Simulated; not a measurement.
**SnTe2 (CdCl2 (3R octahedral) bulk): optics inputs, tried as typed**

Does this optics input for SnTe2 (CdCl2 (3R octahedral) bulk) end well? It is run as it stands.

Computed with an electronic-structure code (plane waves, PAW; settings as the input shows, unless a step's input says otherwise).

3 further runs of the same task are left out: 3 that didn't finish. Runs told in other sessions of the task aren't counted.

**1. The structure to begin with**

Symmetry: R-3m, No. 166, trigonal system. The conventional cell has a = 4.177 Å, b = 4.177 Å, c = 18.873 Å, α = 90.00°, β = 90.00°, γ = 120.00°. Sn (site symmetry -3m) has 6 Te at 2.97 Å in its first shell of neighbours. Te (site symmetry 3m) is surrounded by 3 Sn at 2.97 Å.

As a file:

```
CELL_PARAMETERS angstrom
2.08831 1.20569 6.29096
-2.08831 1.20569 6.29096
0.00000 -2.41137 6.29096
ATOMIC_POSITIONS crystal
Sn 0.00000 0.00000 0.00000
Te 0.24137 0.24137 0.24137
Te 0.75863 0.75863 0.75863
```

Cell and atoms come from an earlier r2SCAN+rVV10 relaxation. No run includes spin-orbit coupling, which matters for Sn, Te.

For scale, an earlier run with the standard settings (PBE, 6×6×6, gaussian width 0.1 eV, scissors 0 eV) gave tallest peak of ε₂: 30.3 at 0.20 eV.

**2. Run 1**

File input.yaml:

```yaml
crystal:
  lattice:
    - [2.0883103871, 1.2056865642, 6.2909642669]
    - [-2.0883103871, 1.2056865642, 6.2909642669]
    - [0.0, -2.4113731283, 6.2909642669]
  atoms:
    - { symbol: Sn, position: [0.0, 0.0, 0.0] }
    - { symbol: Te, position: [0.2413664389, 0.2413664389, 0.2413664389] }
    - { symbol: Te, position: [0.7586335611, 0.7586335611, 0.7586335611] }
kpoints:
  mp_grid: { grid: [4, 4, 4] }
hamiltonian:
  xc: r2scan
scf:
  occupations: { method: fermi_dirac, width: 0.02 }
output:
  optics:
    e_range: [0.5, 6]
    de: 0.1
    sigma: 0.05
    scissors: 0
    scheme: gaussian
    drude_damping: 0.1
    bands: auto
```

Run with:

```sh
> dft run input.yaml --threads 4 --pin off --max-ram 3686MiB --backend cpu --events-out ev --progress --plain --runs-dir out
```

The log of the run:

```text
Warning: RAYON_NUM_THREADS=4 ignored (pool sized by the plan → 4); use --threads N
basis.fft_grid_basis auto: the FFT boxes are laid along the combinations [[1, 0, -1], [0, 1, -1], [0, 0, 1]] of the cell's own vectors, 4.177, 4.177 and 6.737 Å long. The dense box has 32×32×50 points. Along the cell's own vectors, as sized, it would have 50×50×50, 2.44 times as many. Of the 12 symmetry operations that the crystal satisfies within crystal.symmetry.tolerance (time reversal apart; of a slab, those that keep its plane) the dense box along the cell's own vectors carries 12, and the one as laid loses 8 of those. basis.fft_grid_basis: typed keeps the cell's own vectors: state it where this run's energies or levels are differenced outside the engine with another run's, or held beside a run that keeps those vectors.
Engine: dft, aarch64-unknown-linux-gnu
Pseudopotentials: kind: paw
Pseudopotential: Sn, paw, valence charge 14, recommended cutoff 500 eV (meta_gga), Sn.paw
Pseudopotential: Te, paw, valence charge 16, recommended cutoff 500 eV (meta_gga), Te.paw
Functional definition: r2SCAN
  parameter k0 = 0.174
  parameter k1 = 0.065
  parameter a1 = 4.9479
  exchange = r2scan_x(k0 = k0, k1 = k1, a1 = a1)
  correlation = r2scan_c
Crystal: 3 atoms, lattice volume = 95.038 Å³
Basis set: ecut = 500 eV, 2429 PW (Γ), FFT grids on a1−a3, a2−a3, a3, exchange–correlation on 128×128×200 points (64 copies of the dense FFT grid, shifted against one another)
Bands: 28, of which v1, the nominal top of the filled ones, is band 23 counted from 1 (22 counted from 0)
Symmetry: 12 space group operations
Space group: R-3m (ITA 166), of the structure as read, at distance tolerance 4.6e-5 Å
k-points: 13 of 64
Non-local potential: Sn, projectors of the file, l = 0: 2, l = 1: 2, l = 2: 2, l = 3: 2
Non-local potential: Te, projectors of the file, l = 0: 2, l = 1: 2, l = 2: 2, l = 3: 2
PAW form: soft (Blöchl's): semilocal exchange-correlation on the pseudo side does not see the compensation charge
PAW frozen core: Sn, regenerated for the run's functional (the file was generated under x = pbe(κ = 0.804, μ = 0.2195149727645171), c = pbe(β = 0.06672455060314922))
PAW frozen core: Te, regenerated for the run's functional (the file was generated under x = pbe(κ = 0.804, μ = 0.2195149727645171), c = pbe(β = 0.06672455060314922))
PAW one-centre angular grid: Sn, 590 points (default); XC on 249 of its mesh's 2787 points in the sphere
PAW one-centre angular grid: Te, 590 points (default); XC on 160 Gauss nodes
Initial density: superposition of atomic densities (neutral atoms: chi_scale 0, normalization atom), corrected by the library's trained network
Initial wavefunctions: pseudopotential atomic-orbital guess
Functional: x = r2scan, c = r2scan; τ floored in thin density (d = 2e-4 eV/Å³)
SCF iter   1: F=—  HF=-20028.536970 eV  |F-HF|=—  |Δ(HF+E_count)|=         —  Δρ=5.03e-3  dr2=2.44e-2  dr2_τ=2.42e-3  ethr=1.77e-3  ⟨swp⟩=7.6  Hψ=1740  notcnv=0
preconditioner: auto → LDOS  [insulator: Δε(μ)=0.094 eV  Ē_g=9.001 eV  σ=0.020 eV  W_gap=0.82  n_scr=28 (ndim 8)  ℏωp=15.2 eV  f_vac=0.019  D(μ)=0.59/eV (n_scr^D=2)  ε∞_Penn≈3.9  β→1.0]
SCF iter   2: F=—  HF=-20028.558002 eV  |F-HF|=—  |Δ(HF+E_count)|=   2.10e-2  Δρ=1.23e-3  dr2=1.86e-3  dr2_τ=6.52e-5  ethr=5.31e-5  ⟨swp⟩=3.1  Hψ=746  notcnv=0  defer=8
SCF iter   3: F=—  HF=-20028.557670 eV  |F-HF|=—  |Δ(HF+E_count)|=   3.32e-4  Δρ=5.25e-4  dr2=2.72e-4  dr2_τ=4.62e-6  ethr=4.05e-6  ⟨swp⟩=2.1  Hψ=583  notcnv=0  defer=8
SCF iter   4: F=—  HF=-20028.557579 eV  |F-HF|=—  |Δ(HF+E_count)|=   9.11e-5  Δρ=1.25e-4  dr2=1.39e-5  dr2_τ=6.76e-7  ethr=5.91e-7  ⟨swp⟩=2.0  Hψ=655  notcnv=0  defer=8
SCF iter   5: F=—  HF=-20028.557580 eV  |F-HF|=—  |Δ(HF+E_count)|=   9.63e-7  Δρ=3.06e-5  dr2=1.80e-6  dr2_τ=5.91e-8  ethr=3.01e-8  ⟨swp⟩=2.0  Hψ=655  notcnv=0  defer=8
SCF iter   6: F=—  HF=-20028.557578 eV  |F-HF|=—  |Δ(HF+E_count)|=   1.80e-6  Δρ=7.27e-6  dr2=8.65e-8  dr2_τ=2.97e-9  ethr=3.91e-9  ⟨swp⟩=2.0  Hψ=657  notcnv=0  defer=8
SCF iter   7: F=—  HF=-20028.557578 eV  |F-HF|=—  |Δ(HF+E_count)|=   7.17e-9  Δρ=2.05e-6  dr2=4.55e-9  dr2_τ=1.12e-10  ethr=1.88e-10  ⟨swp⟩=2.0  Hψ=525  notcnv=0  defer=8
SCF iter   8: F=—  HF=-20028.557578 eV  |F-HF|=—  |Δ(HF+E_count)|=   2.84e-9  Δρ=3.54e-7  dr2=1.08e-10  dr2_τ=3.32e-12  ethr=9.88e-12  ⟨swp⟩=3.0  Hψ=678  notcnv=0  defer=8
SCF iter   9: F=-20028.557578 eV  HF=-20028.557578 eV  |F-HF|=2.18e-11  |Δ(HF+E_count)|=  1.24e-10  Δρ=6.02e-8  dr2=3.28e-12  dr2_τ=1.46e-13  ethr=1.00e-12  ⟨swp⟩=7.0  Hψ=1106  notcnv=0
SCF 1 converged in 9 iterations: F = -20028.557578 eV  dr2 = 3.28e-12
NSCF: frozen V_eff on 13 k-points
Optics k sum: 0 of 13 k-points
[...]
output.optics: what the bands over the 105 summed would add to eps1, eps2 and the energy-loss function is held between a lower and an upper bound (5 Lanczos steps). eps1, eps2 and their loss function (loss_summed_bands) are given on every row as the summed bands alone make them. Along an axis, on a row where the two bounds hold the loss function to about 1 % of the greater of itself and 0.5 % of |1/eps|, its cell (loss_completed) is given, with the completed eps1 and eps2 that it is formed of (a cell that is left empty reads nan in the table and null in the record). The two bounds hold it so along every axis on all 56 rows up to 6.000 eV. The run works to bound the rows up to 33.739 eV and no higher ones: a peak of the loss function over that energy may be left empty with no warning. To have the run work for it, set output.optics.bands.spectra_wanted_up_to to a higher energy. perfect_screening_sum, loss_f_sum_n_eff and, beside carriers, perfect_screening_limit are those of loss_summed_bands: over the bounded function the two sums would run over rows that are not all bounded, and lack what the bands left out lay past the top of the energy grid. Bounded is said of the bands left out alone, which are those that the basis at basis.ecutwfc holds: it says nothing of that cutoff, of the k-point mesh, of what the sum inside its cells errs by (eps2_relative_error), of the factors of all_electron_strengths, nor of how far the SCF is converged. The bands left out are taken at the k-points, and what their mean over the points' cells stands off that by is in neither bound: the run's estimate of it, which the test of a row counts in, is 0.01 % of |eps| at the most among the values given; where the mean stood off by over 0.5 % the points' spread read 0.1 to 3 times that
SCF converged after 9 iterations
Free energy (F): -20028.557578 eV
Harris-Foulkes:  -20028.557578 eV  (|F-HF|=2.18e-11)
Internal energy: -20028.556541 eV  (E = F + TS)
E sigma→0 (E₀):  -20028.557059 eV
Entropy (-TS):   -0.001037 eV (-0.346 meV/atom)
Fermi energy:    8.721458 eV
--- Per-component energies (eV) ---
  E_band       = -648.622876
  E_kinetic    = 547.115692
  E_local      = -3518.461431  (includes V_loc(G=0)·N_el)
  E_nonlocal   = -652.657790
  E_hartree    = 2216.297804
  E_xc         = -603.863172
  E_vxc        = -326.049721  (∫ρ·V_xc dr)
  E_paw        = -13535.013560  (= ΣΔE_a)
  E_vpaw       = -1151.121563  (= ΣTr[D̂ρ^β])
  E_aug_tail   = -0.000073  (compensation charges beyond the density's cutoff)
  E_vtau       = 19.956524  (kinetic-family band-sum trace: ∫τ·v_τ [+ j·A + Jᵃ·Aᵃ] dr)
  E_ewald      = -4483.279041
  E_core_change = 1.305031  (= ΣΔE_core)
  E_smearing   = -0.001037  (= −TS)
  E_closure    = 0.000000  (closes the sum)
  Σ components = -20028.557578   (vs F -20028.557578, Δ=0.00e0)
--- Band table (eV; the first three rows and the last of 13) ---
  k-point 0: bands = ["-28.5768", "-28.5767", "-28.5764", "-28.5764", "-28.5717", "-28.5717", "-28.5563", "-28.5563", "-28.5547", "-28.5547", "-13.5638", "-13.5638", "-13.5427", "-13.5353", "-13.5353", "-4.2853", "-2.1937", "2.0026", "7.9850", "7.9850", "8.0210", "8.0210", "8.6718", "9.0432", "11.5828", "11.8765", "11.8765", "15.6315"]
  k-point 1: bands = ["-28.5769", "-28.5764", "-28.5762", "-28.5754", "-28.5724", "-28.5716", "-28.5561", "-28.5551", "-28.5550", "-28.5536", "-13.5755", "-13.5596", "-13.5403", "-13.5347", "-13.5311", "-3.6839", "-1.9804", "2.1711", "4.9992", "5.8698", "6.8858", "7.8421", "8.2330", "9.9042", "12.3207", "13.1188", "13.4915", "14.8599"]
  k-point 2: bands = ["-28.5767", "-28.5764", "-28.5759", "-28.5748", "-28.5728", "-28.5715", "-28.5558", "-28.5553", "-28.5540", "-28.5524", "-13.5878", "-13.5578", "-13.5429", "-13.5284", "-13.5243", "-2.3434", "-2.3066", "1.4411", "4.2620", "5.6975", "6.3040", "6.3976", "7.4489", "9.3003", "11.4642", "13.9219", "14.8199", "14.9115"]
  k-point 12: bands = ["-28.5774", "-28.5762", "-28.5753", "-28.5753", "-28.5726", "-28.5726", "-28.5562", "-28.5562", "-28.5551", "-28.5551", "-13.5637", "-13.5637", "-13.5425", "-13.5353", "-13.5353", "-3.8150", "-3.1164", "3.6113", "6.0289", "7.5622", "7.5622", "8.4919", "8.4919", "10.8675", "11.4657", "11.9402", "11.9402", "14.6289"]
```

It took 84 s on 4 threads of Arm Neoverse V2, shared host; peak memory 1 GiB.

From the head of optics.tsv:

```
# eps2_relative_error = 0.0088
# drude_weight_relative_error = 0.0500
# drude_damping_ev = 1e-1
# drude_plasma_energy_squared_ev2(xx yy zz xy xz yz) = 10.077765 10.077765 20.969870 0.000000 -0.000000 0.000000
# drude_plasma_energy_ev(xx yy zz) = 3.174550 3.174550 4.579287
# f_sum_n_eff(xx yy zz) = 47.650420 47.650420 47.714245 of n_electrons = 46.000000
# n_bands = 105
# n_bands_set_by = photon_energy
# valid_up_to_ev = 38.969977
```

The dielectric function from optics.tsv (yy equals xx), one row in 2 (narrow peaks fall between the rows):

```csv
E (eV),ε₂ xx,ε₂ zz,ε₁ xx,ε₁ zz
0.50,24.32,33.93,-21.82,-66.76
0.70,20.41,17.22,-8.32,-29.14
0.90,8.95,11.71,-3.71,-11.24
1.10,6.10,10.64,2.69,-1.70
1.30,5.62,10.76,6.62,3.57
1.50,6.09,11.82,9.16,7.32
1.70,7.59,14.94,9.99,9.95
1.90,7.40,20.67,9.79,7.24
2.10,6.54,20.23,10.45,-1.37
2.30,6.56,15.00,12.45,-3.09
2.50,7.33,8.75,15.16,-2.00
2.70,11.42,6.78,17.98,0.13
2.90,17.83,4.81,18.02,2.63
3.10,20.52,3.78,4.81,6.59
3.30,15.36,5.66,4.70,11.87
3.50,15.00,13.71,9.55,18.36
3.70,18.94,24.57,6.44,6.36
3.90,19.53,21.47,5.28,1.24
4.10,27.50,17.16,2.63,-3.60
4.30,20.23,14.41,-7.78,-3.83
4.50,14.94,12.08,-7.72,-3.87
4.70,13.18,12.86,-7.90,-4.78
4.90,10.62,11.05,-7.52,-6.03
5.10,8.63,8.06,-7.93,-6.42
5.30,6.65,6.52,-7.22,-5.41
5.50,5.29,5.31,-6.33,-4.67
5.70,4.33,4.71,-5.56,-3.79
5.90,3.27,3.80,-4.61,-2.68
```

Tallest peaks of ε₂ (mean of the periodic axes): 18.6 at 3.00 eV, 20.8 at 3.70 eV, 24.1 at 4.10 eV. At the low end of the range, 0.50 eV, ε₂ stands higher still (27.5). The bands are partly filled, so the low end hangs on the mesh and the damping.

**3. How the runs ended**

| run | settings | ended | result | time |
| --- | --- | --- | --- | --- |
| 1 | r2SCAN, 4×4×4, gaussian width 0.05 eV, scissors 0 eV | converged | tallest peak of ε₂: 24.1 at 4.10 eV, under the rise at the low end (27.5 at 0.50 eV) (the range starts at 0.5 eV, above the onset) (peaks narrower than the grid or mesh resolves) | 84 s |

1 converged. These numbers test the settings; they aren't properties of the solid.
